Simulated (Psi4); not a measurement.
# BP86/def2-SVP (sweep point 6) run of GaCNCl2 (SMILES N#[C][Ga]([Cl])[Cl])

Aim: the vertical singlet–triplet gap of GaCNCl2 at BP86/def2-SVP (sweep point 6), from 2 runs. 

The calculation is run with Psi4 1.11.

5 further runs of the same task are left out: 1 that didn't finish, 4 set aside as unsound or not needed.

### Step 1. The molecule

GaCNCl2 has 5 atoms, charge 0, and is taken as a singlet. SMILES: `N#[C][Ga]([Cl])[Cl]`. The shape is that of a PBE0-D4/def2-TZVP optimisation.

Bond lengths: N1–C2 1.152 Å, C2–Ga3 1.918 Å, Ga3–Cl4 2.106 Å, Ga3–Cl5 2.106 Å. Angles: N1–C2–Ga3 180.0°, C2–Ga3–Cl4 119.8°, C2–Ga3–Cl5 119.8°, Cl4–Ga3–Cl5 120.5°.

### Step 2. The energy at BP86/def2-SVP (sweep point 6)

run.py

```python
import psi4

psi4.set_memory('1600 MB')
psi4.set_num_threads(1)
psi4.core.set_output_file('run.log', False)

molecule = psi4.geometry("""
0 1
N      1.71889488    -2.49084800     3.61693580
C      0.93257984    -1.35115418     1.93734722
Ga    -0.37681139     0.54556393    -0.86114819
Cl    -3.27961969    -0.99437389    -3.10519797
Cl     1.09925369     4.15172830    -1.66636050
units bohr
symmetry c1
""")

psi4.set_options(dict(basis='def2-SVP', puream=True, scf_type='pk', dft_radial_points=99, dft_spherical_points=590))

result = psi4.energy("BP86")
print(f'BP86 energy: {result:.10f} Eh')
for k, v in sorted(psi4.core.scalar_variables().items()):
    print(f'{k:45s} {v:18.10f}')
```

Started as:

```bash
$ python run.py
```

run.log:

```text
[...]
  Running in c1 symmetry.
[...]
  Nuclear repulsion =  473.692743329107657
[...]
  Multiplicity = 1
[...]
  Nalpha       = 39
  Nbeta        = 39
[...]
    Number of basis functions: 96
[...]
   @RKS iter   1: -2935.67882873873259   -9.92237e-01   2.86470e-02 ADIIS/DIIS
[...]
   @RKS iter  12: -2937.94694111732360   -1.22213e-08   2.73478e-07 DIIS
[...]
    Orbital Energies [Eh]
    ---------------------
    Doubly Occupied:
       1A   -371.110794     2A   -100.727572     3A   -100.727557
       4A    -45.428071     5A    -40.284953     6A    -40.281293
       7A    -40.281034     8A    -14.040092     9A     -9.959769
      10A     -9.211853    11A     -9.211835    12A     -7.039808
      13A     -7.039792    14A     -7.033347    15A     -7.033327
      16A     -7.032000    17A     -7.031979    18A     -5.360133
      19A     -3.693742    20A     -3.686145    21A     -3.684291
      22A     -0.842048    23A     -0.838493    24A     -0.835403
      25A     -0.824452    26A     -0.823438    27A     -0.822908
      28A     -0.765344    29A     -0.750995    30A     -0.506065
      31A     -0.407207    32A     -0.376097    33A     -0.344210
      34A     -0.332561    35A     -0.332074    36A     -0.326949
[...]
  @RKS Final Energy: -2937.94694111732360
   => Energetics <=
    Nuclear Repulsion Energy =            473.6927433291076568
    One-Electron Energy =               -5021.6059331266615118
    Two-Electron Energy =                1754.1523777598497418
    DFT Exchange-Correlation Energy =    -144.1861290796190076
    Empirical Dispersion Energy =           0.0000000000000000
    VV10 Nonlocal Energy =                  0.0000000000000000
    Total Energy =                      -2937.9469411173236040
[...]
 Multipole Moments:
 ------------------------------------------------------------------------------------
     Multipole            Electronic (a.u.)      Nuclear  (a.u.)        Total (a.u.)
 ------------------------------------------------------------------------------------
 L = 1.  Multiply by 2.5417464519 to convert [e a0] to [Debye]
 Dipole X            :         -0.8303816            0.5579860           -0.2723956
 Dipole Y            :          1.2037397           -0.8087440            0.3949956
 Dipole Z            :         -1.7742979            1.1922141           -0.5820838
 Magnitude           :                                                    0.7543490
[...]
```

The script printed:

```text
BP86 energy: -2937.9469411173 Eh
CURRENT ENERGY                                  -2937.9469411173
CURRENT REFERENCE ENERGY                        -2937.9469411173
DD SOLVATION ENERGY                                 0.0000000000
DFT FUNCTIONAL TOTAL ENERGY                     -2937.9469411173
DFT TOTAL ENERGY                                -2937.9469411173
DFT VV10 ENERGY                                     0.0000000000
DFT XC ENERGY                                    -144.1861290796
GRID ELECTRONS ALPHA                               39.0000014236
GRID ELECTRONS BETA                                39.0000014236
GRID ELECTRONS TOTAL                               78.0000028473
NUCLEAR REPULSION ENERGY                          473.6927433291
ONE-ELECTRON ENERGY                             -5021.6059331267
PCM POLARIZATION ENERGY                             0.0000000000
PE ENERGY                                           0.0000000000
SCF ITERATION ENERGY                            -2937.9469411173
SCF ITERATIONS                                     12.0000000000
SCF TOTAL ENERGY                                -2937.9469411173
TWO-ELECTRON ENERGY                              1754.1523777598
XC GRID RADIAL POINTS                              99.0000000000
XC GRID SPHERICAL POINTS                          590.0000000000
XC GRID TOTAL POINTS                           275555.0000000000
```

Run time: 9.6 s. Hardware: 1 thread of AMD EPYC 7R43 (Zen 3), shared host; peak memory 0.89 GiB.

### Step 3. The triplet at the same level

job.py

```python
import psi4

psi4.set_memory('1600 MB')
psi4.set_num_threads(1)
psi4.core.set_output_file('output.dat', False)

geom = psi4.geometry("""
0 3
N      1.71889488    -2.49084800     3.61693580
C      0.93257984    -1.35115418     1.93734722
Ga    -0.37681139     0.54556393    -0.86114819
Cl    -3.27961969    -0.99437389    -3.10519797
Cl     1.09925369     4.15172830    -1.66636050
units bohr
symmetry c1
""")

psi4.set_options({
    'basis': 'def2-SVP',
    'reference': 'uks',
    'puream': True,
    'scf_type': 'pk',
    'dft_radial_points': 99,
    'dft_spherical_points': 590,
    'maxiter': 100,
})

E, wfn = psi4.energy('bp86', molecule=geom, return_wfn=True)
print(f'total energy {E:.8f} hartree = {E * 27.211386:.5f} eV')
```

Started as:

```bash
$ python job.py
```

output.dat:

```text
[...]
  Running in c1 symmetry.
[...]
  Nuclear repulsion =  473.692743329107657
[...]
  Multiplicity = 3
[...]
  Nalpha       = 40
  Nbeta        = 38
[...]
    Number of basis functions: 96
[...]
   @UKS iter   1: -2935.19023729677383   -5.03645e-01   2.93722e-02 ADIIS/DIIS
[...]
   @UKS iter  30: -2937.75778212127716   -8.73388e-08   9.37794e-07 DIIS
[...]
   @S^2 Observed:                2.003863017E+00
[...]
    Orbital Energies [Eh]
    ---------------------
    Alpha Occupied:
       1A   -371.084417     2A   -100.751761     3A   -100.751758
       4A    -45.403035     5A    -40.257678     6A    -40.257337
       7A    -40.257074     8A    -14.060472     9A     -9.984296
      10A     -9.235713    11A     -9.235707    12A     -7.063994
      13A     -7.063990    14A     -7.059144    15A     -7.059127
      16A     -7.054704    17A     -7.054693    18A     -5.333607
      19A     -3.663122    20A     -3.661136    21A     -3.660225
      22A     -0.858071    23A     -0.827223    24A     -0.825613
      25A     -0.801228    26A     -0.796182    27A     -0.794416
      28A     -0.770802    29A     -0.762095    30A     -0.507826
      31A     -0.421115    32A     -0.391707    33A     -0.372866
      34A     -0.354271    35A     -0.345776    36A     -0.342131
[...]
  @UKS Final Energy: -2937.75778212127716
   => Energetics <=
    Nuclear Repulsion Energy =            473.6927433291076568
    One-Electron Energy =               -5021.3817461642884155
    Two-Electron Energy =                1754.0478403068520947
    DFT Exchange-Correlation Energy =    -144.1166195929481546
    Empirical Dispersion Energy =           0.0000000000000000
    VV10 Nonlocal Energy =                  0.0000000000000000
    Total Energy =                      -2937.7577821212771596
[...]
 Multipole Moments:
 ------------------------------------------------------------------------------------
     Multipole            Electronic (a.u.)      Nuclear  (a.u.)        Total (a.u.)
 ------------------------------------------------------------------------------------
 L = 1.  Multiply by 2.5417464519 to convert [e a0] to [Debye]
 Dipole X            :         -0.8574526            0.5579860           -0.2994666
 Dipole Y            :          1.2433801           -0.8087440            0.4346360
 Dipole Z            :         -1.8322729            1.1922141           -0.6400588
 Magnitude           :                                                    0.8296168
[...]
```

Standard output:

```text
total energy -2937.75778212 hartree = -79940.46098 eV
```

Run time: 28 s. Hardware: 1 thread of AMD EPYC 7R43 (Zen 3), shared host; peak memory 0.89 GiB.

### Step 4. Summary of results

Level: BP86/def2-SVP (sweep point 6).

| quantity | value |
| --- | --- |
| singlet: total energy | -2937.94694 Eh |
| singlet: dipole moment | 1.92 D |
| singlet: HOMO energy | -8.32 eV |
| singlet: LUMO energy | -3.32 eV |
| singlet: HOMO–LUMO gap | 5.01 eV |
| triplet: total energy | -2937.75778 Eh |
| triplet: dipole moment | 2.11 D |
| triplet: HOMO energy (highest over α and β) | -3.46 eV |
| triplet: ⟨S²⟩ | 2.004 |
| vertical energy of the triplet above the singlet | 5.147 eV |

What this shows: At this shape the triplet lies 5.15 eV (119 kcal/mol) above the singlet.
